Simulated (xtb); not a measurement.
**C2H4F2Si (SMILES FC(F)=C[SiH3]): GFN2-xTB**

Aim: the energy difference between two shapes of C2H4F2Si at GFN2-xTB, from 2 runs. 

Program for the calculation: xtb 6.7.1.

5 further runs of the same task are left out: 1 that didn't finish, 4 set aside as unsound or not needed.

### 1 The structure to begin with

The species is C2H4F2Si (9 atoms), meant as a singlet with charge 0. SMILES: `FC(F)=C[SiH3]`. The coordinates come from a GFN2-xTB relaxation.

Bond lengths: F1–C2 1.334 Å, C2–F3 1.330 Å, C2–C4 1.312 Å, C4–Si5 1.884 Å, C4–H6 1.078 Å, Si5–H7 1.458 Å, Si5–H8 1.464 Å, Si5–H9 1.464 Å. Some angles: F1–C2–F3 108.3°, F1–C2–C4 125.8°, F3–C2–C4 125.9°, C2–C4–Si5 124.1°, C2–C4–H6 115.9°, Si5–C4–H6 119.9°, C4–Si5–H7 109.7°, C4–Si5–H8 107.0°, C4–Si5–H9 106.9°, H7–Si5–H8 111.3°.

### 2 Energy and gradient at GFN2-xTB

Contents of struc.xyz:

```xyz
9
start
F      2.73823     0.19323     0.20538
C      1.47331    -0.21249     0.07997
F      1.46966    -1.53639    -0.04728
C      0.41484     0.56325     0.08281
Si    -1.35352    -0.06024    -0.09807
H      0.60370     1.61846     0.19722
H     -1.35319    -1.51309    -0.22547
H     -1.91178     0.57808    -1.29165
H     -2.08125     0.36920     1.09709
```

Run with:

```
$ xtb struc.xyz --json --grad > struc.out 2> xtb.err
```

Standard output:

```text
* xtb version 6.7.1
[...]
          :  # basis functions                  30          :
[...]
          :  # electrons                        30          :
[...]
          :  Hamiltonian                  GFN2-xTB          :
[...]
          :  net charge                          0          :
          :  unpaired electrons                  0          :
[...]
   *** convergence criteria satisfied after 11 iterations ***
[...]
         ::                     SUMMARY                     ::
         :::::::::::::::::::::::::::::::::::::::::::::::::::::
         :: total energy             -17.486886468365 Eh    ::
         :: gradient norm              0.000520427931 Eh/a0 ::
         :: HOMO-LUMO gap              4.788288644244 eV    ::
         ::.................................................::
         :: SCC energy               -17.624721668845 Eh    ::
         :: -> isotropic ES            0.033518992815 Eh    ::
         :: -> anisotropic ES          0.002990225009 Eh    ::
         :: -> anisotropic XC         -0.004919022895 Eh    ::
         :: -> dispersion             -0.004711977500 Eh    ::
         :: repulsion energy           0.137835200480 Eh    ::
         :: add. restraining           0.000000000000 Eh    ::
         :: total charge               0.000000000000 e     ::
         :::::::::::::::::::::::::::::::::::::::::::::::::::::
[...]
        15        2.0000           -0.4248605             -11.5610 (HOMO)
        16                         -0.2488941              -6.7728 (LUMO)
[...]
     #   Z          covCN         q      C6AA      α(0)
     1   9          0.788    -0.199    11.227     3.958
     2   6          2.569     0.314    21.711     7.617
     3   9          0.788    -0.199    11.225     3.958
     4   6          2.787    -0.198    33.220     9.441
     5  14          3.653     0.454    98.637    19.040
     6   1          0.926     0.065     2.137     2.286
     7   1          0.920    -0.074     4.733     3.402
     8   1          0.918    -0.081     4.946     3.478
     9   1          0.918    -0.081     4.946     3.478
[...]
molecular dipole:
                 x           y           z       tot (Debye)
 q only:       -1.150       0.382      -0.042
   full:       -0.861       0.459      -0.015       2.479
molecular quadrupole (traceless):
[...]
          | TOTAL ENERGY              -17.486886468365 Eh   |
          | GRADIENT NORM               0.000520427931 Eh/α |
          | HOMO-LUMO GAP               4.788288644244 eV   |
           -------------------------------------------------
[...]
```

Standard error:

```text
normal termination of xtb
```

Run time: 0.021 s. Hardware: 1 thread of Arm Neoverse V1, shared host.

### 3 The distorted shape: the charge distribution at GFN2-xTB

Contents of struc.sdf:

```

     RDKit          3D

  9  8  0  0  0  0  0  0  0  0999 V2000
    2.7416    0.1792    0.2205 F   0  0  0  0  0  0  0  0  0  0  0  0
    1.4703   -0.2108    0.0967 C   0  0  0  0  0  0  0  0  0  0  0  0
    1.4865   -1.5297   -0.0435 F   0  0  0  0  0  0  0  0  0  0  0  0
    0.4231    0.5783    0.0837 C   0  0  0  0  0  0  0  0  0  0  0  0
   -1.3420   -0.0651   -0.0828 Si  0  0  0  0  0  4  0  0  0  0  0  0
    0.5965    1.6218    0.2035 H   0  0  0  0  0  0  0  0  0  0  0  0
   -1.3444   -1.5192   -0.2204 H   0  0  0  0  0  0  0  0  0  0  0  0
   -1.9249    0.5842   -1.2952 H   0  0  0  0  0  0  0  0  0  0  0  0
   -2.0632    0.3568    1.0901 H   0  0  0  0  0  0  0  0  0  0  0  0
  2  1  1  0
  3  2  1  0
  4  2  2  0
  5  4  1  0
  6  4  1  0
  7  5  1  0
  8  5  1  0
  9  5  1  0
M  END
$$$$
```

Run with:

```
$ xtb struc.sdf --lmo | tee struc.out
```

Standard output:

```text
* xtb version 6.7.1
[...]
          :  # basis functions                  30          :
[...]
          :  # electrons                        30          :
[...]
          :  Hamiltonian                  GFN2-xTB          :
[...]
          :  net charge                          0          :
          :  unpaired electrons                  0          :
[...]
   *** convergence criteria satisfied after 11 iterations ***
[...]
         ::                     SUMMARY                     ::
         :::::::::::::::::::::::::::::::::::::::::::::::::::::
         :: total energy             -17.486067168310 Eh    ::
         :: gradient norm              0.026423197953 Eh/a0 ::
         :: HOMO-LUMO gap              4.800607463711 eV    ::
         ::.................................................::
         :: SCC energy               -17.626084446390 Eh    ::
         :: -> isotropic ES            0.033639456689 Eh    ::
         :: -> anisotropic ES          0.003018357523 Eh    ::
         :: -> anisotropic XC         -0.005037397603 Eh    ::
         :: -> dispersion             -0.004714213257 Eh    ::
         :: repulsion energy           0.140017278081 Eh    ::
         :: add. restraining           0.000000000000 Eh    ::
         :: total charge              -0.000000000000 e     ::
         :::::::::::::::::::::::::::::::::::::::::::::::::::::
[...]
        15        2.0000           -0.4250830             -11.5671 (HOMO)
        16                         -0.2486640              -6.7665 (LUMO)
[...]
     #   Z          covCN         q      C6AA      α(0)
     1   9          0.789    -0.201    11.249     3.962
     2   6          2.573     0.314    21.707     7.617
     3   9          0.789    -0.197    11.203     3.954
     4   6          2.787    -0.200    33.254     9.446
     5  14          3.652     0.454    98.639    19.041
     6   1          0.927     0.068     2.105     2.269
     7   1          0.919    -0.074     4.739     3.405
     8   1          0.909    -0.088     5.162     3.554
     9   1          0.924    -0.076     4.800     3.426
[...]
molecular dipole:
                 x           y           z       tot (Debye)
 q only:       -1.153       0.375       0.002
   full:       -0.868       0.447       0.054       2.486
molecular quadrupole (traceless):
[...]
          | TOTAL ENERGY              -17.486067168310 Eh   |
          | GRADIENT NORM               0.026423197953 Eh/α |
          | HOMO-LUMO GAP               4.800607463711 eV   |
           -------------------------------------------------
[...]
```

Standard error:

```text
normal termination of xtb
```

It also wrote xtblmoinfo:

```text
9
 9        5.1808731433        0.3386389215        0.4166846105 -0.2013448418E+00
 6        2.7784643210       -0.3983542671        0.1827365163  0.3138908905E+00
 9        2.8090778842       -2.8907140528       -0.0822030864 -0.1969146827E+00
 6        0.7995431233        1.0928286179        0.1581700766 -0.1996213799E+00
14       -2.5360124592       -0.1230211707       -0.1564693231  0.4542095662E+00
 1        1.1272216333        3.0647578289        0.3845592664  0.6817414679E-01
 1       -2.5405478019       -2.8708719285       -0.4164956379 -0.7417499175E-01
 1       -3.6375338173        1.1039780020       -2.4475732766 -0.8787759003E-01
 1       -3.8988829403        0.6742542813        2.0599904484 -0.7634111732E-01
   15    0.97822405   -0.24866396   -0.42508303  -17.62608674
 1        2.7823333740       -1.9270163774        0.0311744194
 1        4.2455968857        0.0662795976        0.3437462747
 2        3.3058516979       -3.0621480942       -0.0329525508
 2        5.4864959717       -0.0899608284        0.4493066669
 2        2.4903683662       -3.0540139675        0.2611629367
 2        5.1892175674        0.6401597857        0.8135182858
 2        2.6172356606       -2.9312853813       -0.5271334648
 2        5.2196583748        0.5875173807        0.0069394386
 3        1.7334011793        0.2781843543        0.7188560963
 3        1.8127280474        0.3863238394       -0.3813941479
 1        1.0095430613        2.3615386486        0.3026510477
 1       -0.3938397765        0.6339732409        0.0361462533
 1       -3.5739967823        0.4862082601        1.5429620743
 1       -2.5465109348       -2.2146646976       -0.3555980325
 1       -3.3699986935        0.8119139671       -1.9063655138
  0.101359  0.200274  0.097687  0.331346  0.088078  0.000024  0.000314  0.104949  0.075968
  0.040857  0.381725  0.039247  0.291497  0.218876  0.000006  0.000000  0.015441  0.012349
```

It took 0.026 s on 1 thread of Arm Neoverse V1, shared host.

Atomic charges (e):

| atom | Mulliken |
| --- | --- |
| F1 | -0.201 |
| C2 | +0.314 |
| F3 | -0.197 |
| C4 | -0.200 |
| Si5 | +0.454 |
| H6 | +0.068 |
| H7 | -0.074 |
| H8 | -0.088 |
| H9 | -0.076 |

### 4 Results

At GFN2-xTB:

| quantity | value |
| --- | --- |
| first shape: total energy | -17.48689 Eh |
| first shape: dipole moment | 2.48 D |
| first shape: HOMO energy | -11.56 eV |
| first shape: LUMO energy | -6.77 eV |
| first shape: HOMO–LUMO gap | 4.79 eV |
| first shape: dispersion energy | -12.37 kJ/mol |
| first shape: largest force on an atom | 0.017 eV/Å |
| first shape: mean polarisability (D4 model) | 56.7 bohr³ |
| distorted shape: total energy | -17.48607 Eh |
| distorted shape: dipole moment | 2.49 D |
| distorted shape: HOMO energy | -11.57 eV |
| distorted shape: LUMO energy | -6.77 eV |
| distorted shape: HOMO–LUMO gap | 4.80 eV |
| distorted shape: dispersion energy | -12.38 kJ/mol |
| distorted shape: mean polarisability (D4 model) | 56.7 bohr³ |
| energy change with the atoms displaced | 0.022 eV |

**Reading.** With the atoms displaced the energy rises by 0.02 eV (2.2 kJ/mol). Mulliken charges (distorted shape) run from -0.20 on F1 to +0.45 on Si5.
